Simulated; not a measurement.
# Al2Pd: the cost of one run

Method: DFT PBE, scalar-relativistic, plane waves, PAW.

### Step 1. The starting structure

Symmetry: P4_2/nnm, No. 134, tetragonal system. The conventional cell has a = 6.519 Å, b = 6.519 Å, c = 2.834 Å, α = 90.00°, β = 90.00°, γ = 90.00°. Al (site symmetry 2/m) has 2 Pd at 2.41 Å as nearest neighbours. Around Pd (site symmetry -42m) lie 4 Al at 2.41 Å.

As a file:

```
CELL_PARAMETERS angstrom
6.51911 0.00000 0.00000
0.00000 6.51911 0.00000
0.00000 0.00000 2.83446
ATOMIC_POSITIONS crystal
Al 0.25000 0.75000 0.25000
Al 0.75000 0.25000 0.25000
Al 0.75000 0.75000 0.75000
Al 0.25000 0.25000 0.75000
Pd 0.50000 0.50000 0.00000
Pd 0.00000 0.00000 0.50000
```

The cell was relaxed beforehand at this level, from a generated guess; it needn't be the stable form of this composition. At a tolerance of 0.05 Å it has space group P4_2/nnm (No. 134); it has 20.08 Å³/atom, an uncorrected energy of -0.15 eV/atom over the elements.

### Step 2. Electronic structure at the relaxed geometry

input.yaml

```yaml
crystal:
  lattice:
    - [6.519112105, 0.0, 0.0]
    - [0.0, 6.519112105, 0.0]
    - [0.0, 0.0, 2.8344608244]
  atoms:
    - { symbol: Al, position: [0.25, 0.75, 0.25] }
    - { symbol: Al, position: [0.75, 0.25, 0.25] }
    - { symbol: Al, position: [0.75, 0.75, 0.75] }
    - { symbol: Al, position: [0.25, 0.25, 0.75] }
    - { symbol: Pd, position: [0.5, 0.5, 0.0] }
    - { symbol: Pd, position: [0.0, 0.0, 0.5] }
basis:
  ecutwfc: 420
kpoints:
  mp_grid: { grid: [6, 6, 14] }
  band_path:
    path:
      - [[0.0, 0.0, 0.0], [0.0, 0.5, 0.0], [0.5, 0.5, 0.0], [0.0, 0.0, 0.0], [0.0, 0.0, 0.5], [0.0, 0.5, 0.5], [0.5, 0.5, 0.5], [0.0, 0.0, 0.5]]
      - [[0.0, 0.5, 0.0], [0.0, 0.5, 0.5]]
      - [[0.5, 0.5, 0.0], [0.5, 0.5, 0.5]]
    npoints: 14
hamiltonian:
  xc: pbe
scf:
  occupations: { method: gaussian, width: 0.1 }
  n_extra_bands: 15
output:
  forces: true
  stress: true
  eigenvalues: true
  populations: true
  dos: { projected: true, de: 0.02, nscf_kmesh: { grid: [8, 8, 17] } }
  bader: true
  write_density: true
  write_potential: true
  elf: true
  volumetric_format: npy
```

The run is started by

```sh
$ dft run input.yaml --threads 1 --pin off --max-ram 2560MiB --backend cpu --events-out ev --progress --plain --runs-dir out
```

**Question.** How long does this run take on 1 thread of AMD EPYC 9R45 (Zen 5), shared host, and how much memory does it need?

About 87 s, with a peak of 0.68 GiB.
